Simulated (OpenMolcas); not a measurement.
**A workflow on SnSiH6 (SMILES [SiH3][SnH3])**

Wanted: the energy (HF/ANO-R0), then the energy (CASSCF(2,2)/ANO-R1), then an energy scan (CASPT2(2,2)/ANO-R1), then the energy along one coordinate (SC-NEVPT2(2,2)/ANO-R1), then the energy along one coordinate (MC-PDFT[tPBE](2,2)/ANO-R1) of SnSiH6. 

Program for the calculation: OpenMolcas 26.06.

## Step 1: The molecule

The species is SnSiH6 (8 atoms), meant as a singlet with charge 0. As SMILES, `[SiH3][SnH3]`. Geometry: relaxed at PBE0-D4/def2-TZVP.

Bond lengths: Si1–Sn2 2.560 Å, Si1–H3 1.487 Å, Si1–H4 1.487 Å, Si1–H5 1.487 Å, Sn2–H6 1.708 Å, Sn2–H7 1.708 Å, Sn2–H8 1.708 Å. Some angles: Si1–Sn2–H6 110.7°, Si1–Sn2–H7 110.8°, Si1–Sn2–H8 110.8°, Sn2–Si1–H3 110.2°, Sn2–Si1–H4 110.2°, Sn2–Si1–H5 110.2°, H6–Sn2–H7 108.2°, H6–Sn2–H8 108.2°, H7–Sn2–H8 108.2°, H3–Si1–H4 108.8°.

## Step 2: A single-point energy at HF/ANO-R0 (sfX2C) (run 1)

Contents of struct.xyz:

```xyz
8

Si    -0.621900     0.121300    -1.152100
Sn     0.611700    -0.129400     1.077500
H     -2.070400     0.355200    -0.912500
H     -0.465000    -1.112000    -1.967300
H     -0.071600     1.272400    -1.915300
H      0.450400     1.285900     2.019300
H      2.276200    -0.410700     0.820500
H     -0.017200    -1.439600     1.974000
```

Contents of step1.inp:

```
* H6SiSn Hartree-Fock
&GATEWAY
COORD=struct.xyz
BASIS=ANO-R0
GROUP=NoSym
&SEWARD
&SCF
PRORBITALS=0
&LOCALISATION
OCCUPIED
FREEZE
PIPEK-MEZEY
&LOCALISATION
FILEORB=$Project.LocOrb
VIRTUAL
PIPEK-MEZEY
```

Command:

```console
$ export MOLCAS_MEM=1860
$ pymolcas step1.inp > step1.log
```

The log of the run:

```text
--- Start Module: gateway ---
[...]
--- Stop Module: gateway /rc=_RC_ALL_IS_WELL_ ---
[...]
      Basis functions           42
[...]
       Convergence after   8 Iterations
[...]
::    Total SCF energy                              -6466.2764826055
[...]
      Total spin, S                                     0.0000000000
[...]
      Total electronic charge=   70.000000
      Total            charge=   -0.000000
[...]
      Dipole Moment (debye):
      Origin of the operator (angstrom)=    0.3641   -0.0791    0.6301
                   X= -1.6929E-01               Y=  3.1420E-02               Z= -3.0830E-01           Total=  3.5313E-01
      Quadrupole Moment (debye*angstrom):
[...]
--- Start Module: localisation ---
[...]
--- Stop Module: localisation /rc=_RC_ALL_IS_WELL_ ---
--- Start Module: localisation ---
[...]
--- Stop Module: localisation /rc=_RC_ALL_IS_WELL_ ---
[...]
```

It took 4.5 s on 1 thread of Arm Neoverse V1, shared host; peak memory 0.41 GiB.

## Step 3: The energy at CASSCF(2,2)/ANO-R1 (sfX2C, RICD fitting) (run 2)

struct.xyz is that of step 2.

Contents of step2.input:

```
&GATEWAY
COORD = struct.xyz
BASIS = ANO-R0
GROUP = NoSym
&SEWARD
&RASSCF
FILEORB = $CurrDir/step1.LocOrb
ALTER = 2
1 34 35
1 36 38
SPIN = 1
NACTEL = 2 0 0
INACTIVE = 34
RAS2 = 2
ORBLISTING = Nothing
>>> COPY $Project.RunFile RUNFIL1
>>> COPY $Project.RasOrb INPORB
&GATEWAY
COORD = struct.xyz
BASIS = ANO-R1
GROUP = NoSym
RICD
&SEWARD
>>> COPY $Project.RunFile RUNFIL2
&EXPBAS
&RASSCF
FILEORB = $Project.ExpOrb
SPIN = 1
NACTEL = 2 0 0
INACTIVE = 34
RAS2 = 2
ORBLISTING = Nothing
```

Command:

```console
$ export MOLCAS_MEM=1860
$ pymolcas step2.input > step2.log
```

The log of the run:

```text
--- Start Module: gateway ---
[...]
      Basis functions           42
[...]
      Number of active orbitals                  2
[...]
      Spin quantum number                      0.0
[...]
      Active orbitals                            2
[...]
      Number of CSFs                             3
[...]
      Number of root(s) required                 1
[...]
      Convergence after 10 iterations
[...]
      printout of CI-coefficients larger than  0.05 for root  1
      energy=   -6466.284158
      conf/sym  11     Coeff  Weight
             1  20   0.99471 0.98945
             3  02  -0.10270 0.01055
      Natural orbitals and occupation numbers for root  1
      sym 1:   1.978906   0.021094
      ************************************************************************************************************************
      *                                                    Final results                                                     *
[...]
::    RASSCF root number  1 Total energy:  -6466.28415808
[...]
      Basis functions           91
[...]
      Convergence after 15 iterations
[...]
      Natural orbitals and occupation numbers for root  1
      sym 1:   1.973066   0.026934
      ************************************************************************************************************************
      *                                                    Final results                                                     *
[...]
::    RASSCF root number  1 Total energy:  -6466.85011848
[...]
      Total electronic charge=   70.000000
      Total            charge=   -0.000000
[...]
      Dipole Moment (debye):
      Origin of the operator (angstrom)=    0.3641   -0.0791    0.6301
                   X= -2.3576E-01               Y=  1.6298E-01               Z= -3.2341E-01           Total=  4.3213E-01
      Quadrupole Moment (debye*angstrom):
[...]
```

It took 20 s on 1 thread of Arm Neoverse V1, shared host; peak memory 0.41 GiB.

## Step 4: The energy along one coordinate at CASPT2(2,2)/ANO-R1 (sfX2C, RICD fitting, ipea shift 0.25 Eh, pt2 variant SS) (run 3)

Contents of step3.inp:

```
>>> COPY $CurrDir/step2.RasOrb $Project.RasOrb
>>> ForEach K in (1, 2, 3, 4, 5, 6, 7, 8, 9)

&GATEWAY
 Coord=$CurrDir/point$K.xyz
 Basis=ANO-R1
 Group=NoSym
 RICD

&SEWARD

&RASSCF
 FileOrb=$Project.RasOrb
 Spin=1
 Nactel=2 0 0
 Inactive=34
 Ras2=2
 OrbListing=Nothing

&CASPT2
 Imaginary=0.2
 Frozen=23
>>> EndDo
```

Command:

```console
$ export MOLCAS_MEM=1860
$ pymolcas step3.inp > step3.log
```

The log of the run:

```text
[...]
      Basis functions           91
[...]
      Number of active orbitals                  2
[...]
      Spin quantum number                      0.0
[...]
      Active orbitals                            2
[...]
      Number of CSFs                             3
[...]
      Number of root(s) required                 1
[...]
      Convergence after 10 iterations
[...]
      printout of CI-coefficients larger than  0.05 for root  1
      energy=   -6466.838528
      conf/sym  11     Coeff  Weight
             1  20   0.99508 0.99018
             3  02  -0.09911 0.00982
      Natural orbitals and occupation numbers for root  1
      sym 1:   1.980355   0.019645
      ************************************************************************************************************************
      *                                                    Final results                                                     *
[...]
::    RASSCF root number  1 Total energy:  -6466.83852752
[...]
::    CASPT2 Root  1     Total energy:  -6467.38431218
[...]
      Convergence after 10 iterations
[...]
      Natural orbitals and occupation numbers for root  1
      sym 1:   1.973048   0.026952
      ************************************************************************************************************************
      *                                                    Final results                                                     *
[...]
      Convergence after 11 iterations
[...]
      Convergence after 10 iterations
[...]
      Convergence after 10 iterations
[...]
::    RASSCF root number  1 Total energy:  -6466.74071754
[...]
::    CASPT2 Root  1     Total energy:  -6467.27202232
[...]
      Convergence after  9 iterations
[...]
::    RASSCF root number  1 Total energy:  -6466.73841165
[...]
      Reference weight:           0.87124
[...]
::    CASPT2 Root  1     Total energy:  -6467.26956815
[...]
```

It took 2.3 min on 1 thread of Arm Neoverse V1, shared host; peak memory 0.27 GiB.

The scan, from its lowest point:

```tsv
H6–Sn2 (Å)	energy (kJ/mol)
1.537	22.0
1.708	0.0
1.878	18.3
2.135	76.1
2.476	160.5
2.903	241.4
3.415	293.6
4.098	316.8
5.123	323.3
```

## Step 5: An energy scan at SC-NEVPT2(2,2)/ANO-R1 (sfX2C, RICD fitting, pt2 variant SC-NEVPT2) (run 4)

Contents of step4.input:

```
>>> COPY $CurrDir/step2.RasOrb $Project.RasOrb
>>> ForEach K in (1, 2, 3, 4, 5, 6, 7, 8, 9)

&GATEWAY
  Coord=$CurrDir/point$K.xyz
  Basis=ANO-R1
  Group=NoSym
  RICD

&SEWARD

&RASSCF
  FileOrb=$Project.RasOrb
  Spin=1
  Nactel=2 0 0
  Inactive=34
  Ras2=2
  OrbListing=Nothing

&CASPT2
  SC-NEVPT2
  Frozen=23
>>> EndDo
```

Command:

```console
$ export MOLCAS_MEM=1860
$ pymolcas step4.input > step4.log
```

The log of the run:

```text
--- Start Module: gateway ---
[...]
      Basis functions           91
[...]
      Number of active orbitals                  2
[...]
      Spin quantum number                      0.0
[...]
      Active orbitals                            2
[...]
      Number of CSFs                             3
[...]
      Number of root(s) required                 1
[...]
      Convergence after 10 iterations
[...]
      printout of CI-coefficients larger than  0.05 for root  1
      energy=   -6466.838528
      conf/sym  11     Coeff  Weight
             1  20   0.99508 0.99018
             3  02  -0.09911 0.00982
      Natural orbitals and occupation numbers for root  1
      sym 1:   1.980355   0.019645
      ************************************************************************************************************************
      *                                                    Final results                                                     *
[...]
::    RASSCF root number  1 Total energy:  -6466.83852752
[...]
::    SC-NEVPT2 Root  1     Total energy:  -6467.38006009
[...]
      Convergence after 10 iterations
[...]
      Natural orbitals and occupation numbers for root  1
      sym 1:   1.973048   0.026952
      ************************************************************************************************************************
      *                                                    Final results                                                     *
[...]
      Convergence after 11 iterations
[...]
      Convergence after 10 iterations
[...]
      Convergence after 10 iterations
[...]
::    RASSCF root number  1 Total energy:  -6466.74071754
[...]
::    SC-NEVPT2 Root  1     Total energy:  -6467.27149391
[...]
      Convergence after  9 iterations
[...]
::    RASSCF root number  1 Total energy:  -6466.73841165
[...]
::    SC-NEVPT2 Root  1     Total energy:  -6467.26920815
[...]
```

It took 2.2 min on 1 thread of Arm Neoverse V1, shared host; peak memory 0.27 GiB.

The scan, from its lowest point:

```tsv
H6–Sn2 (Å)	energy (kJ/mol)
1.537	23.7
1.708	0.0
1.878	16.9
2.135	73.2
2.476	156.1
2.903	235.6
3.415	286.5
4.098	308.8
5.123	314.8
```

## Step 6: An energy scan at MC-PDFT[tPBE](2,2)/ANO-R1 (sfX2C, RICD fitting) (run 5)

Contents of step5.inp:

```
>>> COPY $CurrDir/step2.RasOrb $Project.RasOrb
>>> ForEach K in (1, 2, 3, 4, 5, 6, 7, 8, 9)

&GATEWAY
  Coord=$CurrDir/point$K.xyz
  Basis=ANO-R1
  Group=NoSym
  RICD

&SEWARD

&RASSCF
  FileOrb=$Project.RasOrb
  Spin=1
  Nactel=2 0 0
  Inactive=34
  Ras2=2
  OrbListing=Nothing

&MCPDFT
  KSDFT=T:PBE
>>> EndDo
```

Command:

```console
$ export MOLCAS_MEM=1860
$ pymolcas step5.inp > step5.log
```

The log of the run:

```text
--- Start Module: gateway ---
[...]
      Basis functions           91
[...]
      Number of active orbitals                  2
[...]
      Spin quantum number                      0.0
[...]
      Active orbitals                            2
[...]
      Number of CSFs                             3
[...]
      Number of root(s) required                 1
[...]
      Convergence after 10 iterations
[...]
      printout of CI-coefficients larger than  0.05 for root  1
      energy=   -6466.838528
      conf/sym  11     Coeff  Weight
             1  20   0.99508 0.99018
             3  02  -0.09911 0.00982
      Natural orbitals and occupation numbers for root  1
      sym 1:   1.980355   0.019645
      ************************************************************************************************************************
      *                                                    Final results                                                     *
[...]
::    RASSCF root number  1 Total energy:  -6466.83852752
[...]
::    MCPDFT root number  1 Total energy:  -6469.63977844
[...]
      Convergence after 10 iterations
[...]
      Natural orbitals and occupation numbers for root  1
      sym 1:   1.973048   0.026952
      ************************************************************************************************************************
      *                                                    Final results                                                     *
[...]
      Convergence after 11 iterations
[...]
      Convergence after 10 iterations
[...]
      Convergence after 10 iterations
[...]
::    RASSCF root number  1 Total energy:  -6466.74071754
[...]
::    MCPDFT root number  1 Total energy:  -6469.52877610
[...]
      Convergence after  9 iterations
[...]
::    RASSCF root number  1 Total energy:  -6466.73841165
[...]
::    MCPDFT root number  1 Total energy:  -6469.52732101
[...]
```

It took 2.3 min on 1 thread of Arm Neoverse V1, shared host; peak memory 0.27 GiB.

The scan, from its lowest point:

```tsv
H6–Sn2 (Å)	energy (kJ/mol)
1.537	25.6
1.708	0.0
1.878	14.1
2.135	66.9
2.476	148.8
2.903	232.9
3.415	291.7
4.098	317.1
5.123	320.9
```

## Step 7: Summary of results

| quantity | value |
| --- | --- |
| run 1, HF/ANO-R0: total energy | -6466.27648 Eh |
| run 1, HF/ANO-R0: dipole moment | 0.35 D |
| run 1, HF/ANO-R0: HOMO energy | -12.52 eV |
| run 1, HF/ANO-R0: LUMO energy | 0.84 eV |
| run 1, HF/ANO-R0: HOMO–LUMO gap | 13.36 eV |
| run 2, CASSCF(2,2)/ANO-R1: total energy | -6466.85012 Eh |
| run 2, CASSCF(2,2)/ANO-R1: dipole moment (CASSCF density) | 0.43 D |
| run 3, CASPT2(2,2)/ANO-R1: lowest energy of the scan | -6467.39270 Eh |
| run 4, SC-NEVPT2(2,2)/ANO-R1: lowest energy of the scan | -6467.38909 Eh |
| run 5, MC-PDFT[tPBE](2,2)/ANO-R1: lowest energy of the scan | -6469.64954 Eh |

In words: Mulliken charges (run 2, CASSCF(2,2)/ANO-R1) run from -0.30 on Si1 to +0.76 on Sn2.
